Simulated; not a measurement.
# CaIrO3: the cost of one run

Method: DFT PBE+U, scalar-relativistic, plane waves, PAW.

## Step 1: Starting point

Symmetry: Pnma, No. 62, orthorhombic system. Conventional cell: a = 5.677 Å, b = 7.712 Å, c = 5.358 Å, α = 90.00°, β = 90.00°, γ = 90.00°. Around Ca (site symmetry m) lie 6 O at 2.28 to 2.57 Å. Around Ir (site symmetry -1) lie 6 O at 2.03 to 2.05 Å. Around O (site symmetry 1) lie 2 Ir at 2.04 to 2.05 Å and 2 Ca at 2.30 to 2.57 Å. O (site symmetry m) has 2 Ir at 2.03 Å and 2 Ca at 2.28 to 2.34 Å as nearest neighbours.

Coordinates:

```cif
data_structure
_symmetry_space_group_name_H-M 'Pnma'
_symmetry_Int_Tables_number 62
_cell_length_a 5.6770
_cell_length_b 7.7116
_cell_length_c 5.3582
_cell_angle_alpha 90.000
_cell_angle_beta 90.000
_cell_angle_gamma 90.000
_cell_volume 234.58
loop_
_atom_site_label
_atom_site_type_symbol
_atom_site_symmetry_multiplicity
_atom_site_Wyckoff_symbol
_atom_site_fract_x
_atom_site_fract_y
_atom_site_fract_z
_atom_site_occupancy
Ca1 Ca 4 c 0.06369 0.75000 0.01851 1
Ir1 Ir 4 b 0.00000 0.00000 0.50000 1
O1 O 8 d 0.19487 0.44619 0.81001 1
O2 O 4 c 0.54270 0.25000 0.10872 1
```

## Step 2: Coarse mesh, to find the state of the open shells

Input file input.yaml:

```yaml
crystal:
  lattice:
    - [5.6770056983, 0.0, 0.0]
    - [0.0, 7.7115517609, 0.0]
    - [0.0, 0.0, 5.3582464044]
  atoms:
    - { symbol: Ca, position: [0.0636858564, 0.75, 0.0185143706] }
    - { symbol: Ca, position: [0.9363141436, 0.25, 0.9814856294] }
    - { symbol: Ca, position: [0.5636858564, 0.75, 0.4814856294] }
    - { symbol: Ca, position: [0.4363141436, 0.25, 0.5185143706] }
    - { symbol: Ir, position: [0.0, 0.0, 0.5], spin: 1.0 }
    - { symbol: Ir, position: [0.0, 0.5, 0.5], spin: -1.0 }
    - { symbol: Ir, position: [0.5, 0.0, 0.0], spin: -1.0 }
    - { symbol: Ir, position: [0.5, 0.5, 0.0], spin: 1.0 }
    - { symbol: O, position: [0.1948749563, 0.4461924691, 0.8100109956] }
    - { symbol: O, position: [0.5426989791, 0.25, 0.1087193744] }
    - { symbol: O, position: [0.4573010209, 0.75, 0.8912806256] }
    - { symbol: O, position: [0.3051250437, 0.9461924691, 0.3100109956] }
    - { symbol: O, position: [0.3051250437, 0.5538075309, 0.3100109956] }
    - { symbol: O, position: [0.8051250437, 0.5538075309, 0.1899890044] }
    - { symbol: O, position: [0.6948749563, 0.0538075309, 0.6899890044] }
    - { symbol: O, position: [0.9573010209, 0.75, 0.6087193744] }
    - { symbol: O, position: [0.8051250437, 0.9461924691, 0.1899890044] }
    - { symbol: O, position: [0.6948749563, 0.4461924691, 0.6899890044] }
    - { symbol: O, position: [0.1948749563, 0.0538075309, 0.8100109956] }
    - { symbol: O, position: [0.0426989791, 0.25, 0.3912806256] }
basis:
  ecutwfc: 420
  ecutrho_ratio: 4
kpoints:
  mp_grid: { grid: [3, 2, 3] }
hamiltonian:
  xc: pbe
  hubbard: { sites: [{ species: Ir, l: d, u_eff: 2.0 }] }
scf:
  occupations: { method: gaussian, width: 0.05 }
output:
  forces: true
  stress: true
  eigenvalues: true
  populations: true
  hubbard: { sites: [{ species: Ir, l: d }] }
magnetization:
  spin_polarized: true
```

Launch:

```
dft run input.yaml --threads 8 --pin off --max-ram 22528MiB --backend cpu --events-out ev --progress --plain --runs-dir out
```

Q: Estimate wall time and peak memory on 8 threads of Intel Xeon at 2.70GHz, shared host.

About 91 s, with a peak of 1.6 GiB.
